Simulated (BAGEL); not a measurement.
**CH3F2OSi (SMILES FC(F)O[SiH2]): UHF/3-21G (density fitting with qzvpp-jkfit)**

What is the energy change on altering one bond length of CH3F2OSi at UHF/3-21G (density fitting with qzvpp-jkfit)? 

The results are computed with BAGEL 1.2.2.

2 further runs of the same task are left out: 2 set aside as unsound or not needed.

**1. The structure to begin with**

CH3F2OSi: 8 atoms, total charge 0, spin state doublet. As SMILES, `FC(F)O[SiH2]`. Geometry: relaxed at GFN2-xTB. This is one conformer, not always the lowest.

Bond lengths: F1–C2 1.360 Å, C2–F3 1.359 Å, C2–O4 1.318 Å, O4–Si5 1.671 Å, C2–H6 1.102 Å, Si5–H7 1.453 Å, Si5–H8 1.452 Å. Angles: F1–C2–F3 104.3°, F1–C2–O4 112.2°, F3–C2–O4 112.2°, C2–O4–Si5 124.6°, F1–C2–H6 107.9°, F3–C2–H6 107.8°, O4–C2–H6 112.0°, O4–Si5–H7 109.3°, O4–Si5–H8 109.3°, H7–Si5–H8 117.0°.

**2. The energy at UHF/3-21G (density fitting with qzvpp-jkfit)**

input.json

```json
{ "bagel" : [

{
  "title" : "molecule",
  "basis" : "3-21g",
  "df_basis" : "qzvpp-jkfit",
  "angstrom" : "true",
  "geometry" : [
    { "atom" : "F", "xyz" : [      -0.742380,      -0.027610,       1.508330 ] },
    { "atom" : "C", "xyz" : [       0.495760,      -0.074510,       0.948240 ] },
    { "atom" : "F", "xyz" : [       0.843410,       1.230120,       0.789810 ] },
    { "atom" : "O", "xyz" : [       0.501220,      -0.733530,      -0.192590 ] },
    { "atom" : "Si", "xyz" : [      -0.428250,      -0.335170,      -1.522540 ] },
    { "atom" : "H", "xyz" : [       1.184090,      -0.518660,       1.685840 ] },
    { "atom" : "H", "xyz" : [      -1.833240,      -0.506560,      -1.195530 ] },
    { "atom" : "H", "xyz" : [      -0.020600,       0.965910,      -2.021550 ] }
  ]
},

{
  "title" : "uhf",
  "nopen" : 1
},

{
  "title" : "print",
  "file" : "orbitals.molden",
  "orbitals" : "true"
}

]}
```

Started as:

```console
BAGEL_NUM_THREADS=1 BAGEL input.json > input.out
```

Log:

```text
* using 1 threads per process

  ===============================================================
  ===============================================================

  *** Geometry ***

  { "atom" : "F", "xyz" : [     -1.402895,     -0.052175,      2.850331 ] },
  { "atom" : "C", "xyz" : [      0.936851,     -0.140803,      1.791914 ] },
  { "atom" : "F", "xyz" : [      1.593814,      2.324590,      1.492525 ] },
  { "atom" : "O", "xyz" : [      0.947169,     -1.386171,     -0.363942 ] },
  { "atom" : "Si", "xyz" : [     -0.809275,     -0.633380,     -2.877184 ] },
  { "atom" : "H", "xyz" : [      2.237606,     -0.980125,      3.185776 ] },
  { "atom" : "H", "xyz" : [     -3.464322,     -0.957260,     -2.259224 ] },
  { "atom" : "H", "xyz" : [     -0.038928,      1.825305,     -3.820176 ] },

  Number of auxiliary basis functions:      488

  Since a DF basis is specified, we compute 2- and 3-index integrals:
    o Being stored without compression. Storage requirement is 0.012 GB

  Number of basis functions:       55
  Number of electrons      :       49

    * METHOD: MOLECULE                             0.15

  *** Open-shell HF ***

  === Nuclear Repulsion ===
   244.8751470763

      * DIIS with orbital gradients will be used.

  === UHF iteration (3-21g) ===
      0       -598.85862951          0.05586548           0.07
      1       -599.00267987          0.03160032           0.07
      2       -599.03655448          0.01707290           0.07
      3       -599.05006150          0.00103462           0.07
      4       -599.05032918          0.00029738           0.07
      5       -599.05035455          0.00011692           0.07
      6       -599.05036660          0.00003885           0.07
      7       -599.05036978          0.00001585           0.07
      8       -599.05037070          0.00000714           0.07
      9       -599.05037102          0.00000258           0.07
     10       -599.05037104          0.00000120           0.07
     11       -599.05037105          0.00000053           0.07
     12       -599.05037105          0.00000020           0.07
     13       -599.05037105          0.00000008           0.07
     14       -599.05037105          0.00000003           0.07
     15       -599.05037105          0.00000002           0.07
     16       -599.05037105          0.00000001           0.07
    * SCF iteration converged.

    * S^2 (UHF) is 0.7520

    * Permanent dipole moment:
           (   -0.056014,     0.356972,     0.494242) a.u.

    * METHOD: UHF                                  1.31

    * METHOD: PRINT                                0.01

  ===============================================================
```

Run time: 1.6 s. Hardware: 1 thread of Arm Neoverse V2, shared host; peak memory 0.088 GiB.

**3. The distorted shape at the same level**

calc.json

```json
{ "bagel": [

{
  "title": "molecule",
  "basis": "3-21g",
  "df_basis": "qzvpp-jkfit",
  "angstrom": "true",
  "geometry": [
    { "atom": "F", "xyz": [   -1.231569,   -1.588934,    2.107153 ] },
    { "atom": "C", "xyz": [    0.006571,   -1.635834,    1.547063 ] },
    { "atom": "F", "xyz": [    0.354221,   -0.331204,    1.388633 ] },
    { "atom": "O", "xyz": [    0.012031,   -2.294854,    0.406233 ] },
    { "atom": "Si", "xyz": [   -0.917439,   -1.896494,   -0.923717 ] },
    { "atom": "H", "xyz": [    0.694901,   -2.079984,    2.284663 ] },
    { "atom": "H", "xyz": [   -2.322429,   -2.067884,   -0.596707 ] },
    { "atom": "H", "xyz": [   -0.020600,    0.965910,   -2.021550 ] }
  ]
},
{ "title": "uhf", "nopen": 1 },
{ "title": "print", "file": "orbitals.molden", "orbitals": "true" }

]}
```

Started as:

```console
BAGEL_NUM_THREADS=1 BAGEL calc.json > calc.out
```

Log:

```text
* using 1 threads per process

  ===============================================================
  ===============================================================

  *** Geometry ***

  { "atom" : "F", "xyz" : [     -2.327328,     -3.002650,      3.981942 ] },
  { "atom" : "C", "xyz" : [      0.012417,     -3.091278,      2.923525 ] },
  { "atom" : "F", "xyz" : [      0.669381,     -0.625885,      2.624136 ] },
  { "atom" : "O", "xyz" : [      0.022735,     -4.336646,      0.767669 ] },
  { "atom" : "Si", "xyz" : [     -1.733708,     -3.583854,     -1.745572 ] },
  { "atom" : "H", "xyz" : [      1.313173,     -3.930600,      4.317387 ] },
  { "atom" : "H", "xyz" : [     -4.388755,     -3.907734,     -1.127613 ] },
  { "atom" : "H", "xyz" : [     -0.038928,      1.825305,     -3.820176 ] },

  Number of auxiliary basis functions:      488

  Since a DF basis is specified, we compute 2- and 3-index integrals:
    o Being stored without compression. Storage requirement is 0.012 GB

  Number of basis functions:       55
  Number of electrons      :       49

    * METHOD: MOLECULE                             0.15

  *** Open-shell HF ***

  === Nuclear Repulsion ===
   240.4488759476

      * DIIS with orbital gradients will be used.

  === UHF iteration (3-21g) ===
      0       -598.66600735          0.05683892           0.07
      1       -598.87497560          0.03228774           0.07
      2       -598.93423720          0.01762545           0.07
      3       -598.95444765          0.00240627           0.07
      4       -598.95980491          0.00057026           0.07
      5       -598.96015824          0.00029233           0.07
      6       -598.96034827          0.00013178           0.07
      7       -598.96057002          0.00008432           0.07
      8       -598.96080694          0.00005848           0.07
      9       -598.96102325          0.00004783           0.07
     10       -598.96113837          0.00004324           0.07
     11       -598.96128865          0.00003297           0.07
     12       -598.96136983          0.00001592           0.07
     13       -598.96137257          0.00000546           0.07
     14       -598.96137260          0.00000348           0.07
     15       -598.96137315          0.00000173           0.07
     16       -598.96137316          0.00000102           0.07
     17       -598.96137316          0.00000052           0.07
     18       -598.96137316          0.00000028           0.07
     19       -598.96137316          0.00000018           0.07
     20       -598.96137316          0.00000010           0.07
     21       -598.96137316          0.00000006           0.07
     22       -598.96137316          0.00000002           0.07
     23       -598.96137316          0.00000001           0.07
     24       -598.96137316          0.00000001           0.07
    * SCF iteration converged.

    * S^2 (UHF) is 1.0655

    * Permanent dipole moment:
           (    0.002201,     0.402604,     0.038820) a.u.

    * METHOD: UHF                                  1.86

    * METHOD: PRINT                                0.01

  ===============================================================
```

Run time: 2.2 s. Hardware: 1 thread of Arm Neoverse V2, shared host; peak memory 0.088 GiB.

**4. Summary of results**

Level: UHF/3-21G (density fitting with qzvpp-jkfit).

| quantity | value |
| --- | --- |
| first shape: total energy | -599.05037 Eh |
| first shape: dipole moment | 1.56 D |
| first shape: ⟨S²⟩ | 0.752 |
| distorted shape: total energy | -598.96137 Eh |
| distorted shape: dipole moment | 1.03 D |
| distorted shape: ⟨S²⟩ | 1.065 |
| energy change with the Si5–H8 bond stretched from 1.452 to 3.194 Å | 2.422 eV |

What this shows: With the Si5–H8 bond stretched from 1.452 to 3.194 Å the energy rises by 2.42 eV (234 kJ/mol). The first shape isn't relaxed at this level, so the change isn't measured from a minimum. ⟨S²⟩ (distorted shape) is 1.07 where a pure doublet has 0.75: the reference is spin-contaminated.
